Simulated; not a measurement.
# GdClF: the cost of one run

Computed with an electronic-structure code (DFT PBE+D3(BJ), scalar-relativistic, plane waves, PAW, unless a step's input says otherwise).

3 further runs of the same task are left out: 1 that didn't finish, 2 set aside as unsound or not needed.

### Step 1. The system as given

It takes space group P3m1 (No. 156, trigonal). The conventional cell has a = 3.697 Å, b = 3.697 Å, c = 32.000 Å, α = 90.00°, β = 90.00°, γ = 120.00°. Around Gd (site symmetry 3m) lie 3 F at 2.42 Å and 3 Cl at 2.77 Å. Around F (site symmetry 3m) lie 3 Gd at 2.42 Å. Around Cl (site symmetry 3m) lie 3 Gd at 2.77 Å.

Coordinates:

```
Gd F Cl
1.0
     3.69704    0.00000    0.00000
    -1.84852    3.20173    0.00000
     0.00000    0.00000   32.00000
Gd F Cl
1 1 1
Direct
  0.00000 0.00000 0.50666
  0.33333 0.66667 0.54201
  0.66667 0.33333 0.45133
```

The sheet was relaxed beforehand at this level: -11225.4420 eV a cell, work function 2.42 eV (top face), 3.65 eV (bottom face).

### Step 2. Electric field, +0.10 V/Å

The sheet is isolated along c: the input cuts the Coulomb interaction between periodic copies.

input.yaml

```yaml
crystal:
  lattice:
    - [3.6970365374, 0.0, 0.0]
    - [-1.8485182687, 3.2017275601, 0.0]
    - [0.0, 0.0, 32.0]
  atoms:
    - { symbol: Gd, position: [0.0, 0.0, 0.5066565879], spin: 7.39 }
    - { symbol: F, position: [0.3333333333, 0.6666666667, 0.542010882] }
    - { symbol: Cl, position: [0.6666666667, 0.3333333333, 0.4513325302] }
  periodic: [true, true, false]
basis:
  ecutwfc: 420
kpoints:
  mp_grid: { grid: [15, 15, 1] }
  band_path:
    path:
      - [0, 0, 0]
      - [0.5, 0, 0]
      - [0.3333333333333, 0.3333333333333, 0]
      - [0, 0, 0]
    npoints: 8
hamiltonian:
  xc: pbe
  dispersion: d3bj
scf:
  occupations: { method: gaussian, width: 0.1 }
  lower_state_search: "off"
output:
  forces: true
  stress: true
  eigenvalues: true
  populations: true
magnetization:
  spin_polarized: true
efield:
  axis: 3
  amplitude: 0.1
```

On the command line:

```bash
dft run input.yaml --threads 4 --pin off --max-ram 10240MiB --backend cpu --events-out ev --progress --plain --runs-dir out
```

**Question.** How long does this run take on 4 threads of Arm Neoverse N1, shared host, and how much memory does it need?

About 62 s, with a peak of 0.92 GiB.
